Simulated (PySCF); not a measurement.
# C4H3NO2S: the cost of one run

Programs: PySCF 2.14.0, with density-fitted response routines of our own. Each step states its level of theory. These are calculated values for one molecule in the gas phase, unless marked as measured. Atoms are numbered from 0 throughout.

### Step 1. The molecule as given

11 atoms, charge 0, multiplicity 1; geometry from: GFN2-xTB. The atoms were then displaced at random by about 0.01 Å, so the start is not that level's minimum.

Bonds of the start (Å): O0–N1 1.21, N1–O2 1.21, N1–C3 1.37, C3–C4 1.40, C4–C5 1.41, C5–C6 1.36, C6–S7 1.72, S7–C3 1.74, C4–H8 1.06, C5–H9 1.08, C6–H10 1.09.

### Step 2. Relaxing the molecule at PBE0-D3(BJ)/def2-SVP

The job: settings as JSON, then the geometry in Å.

```
{"job": {"xc": "PBE0", "basis": "def2-SVP", "d3": "d3bj", "grid": 1, "shake": 0.01, "kind": "geom"}, "charge": 0, "multiplicity": 1}
O      2.586830     1.385960    -0.048970
N      2.075540     0.295180    -0.138330
O      2.682430    -0.733300    -0.307630
C      0.714260     0.207830    -0.038020
C     -0.101860    -0.928940    -0.106410
C     -1.462210    -0.606890     0.044800
C     -1.664760     0.725980     0.212190
S     -0.221860     1.656890     0.193240
H      0.303770    -1.902290    -0.217190
H     -2.247900    -1.345670     0.039940
H     -2.626130     1.219420     0.350720
```

Run with:

```sh
$ OMP_NUM_THREADS=1 python probes_run.py task.json out
```

The driver reads the jobs from task.json and runs them one after another.

**Question.** How long does this first job take on 1 thread of Arm Neoverse V1, shared host, and how much memory does it need?

About 83 s, with a peak of 0.51 GiB.
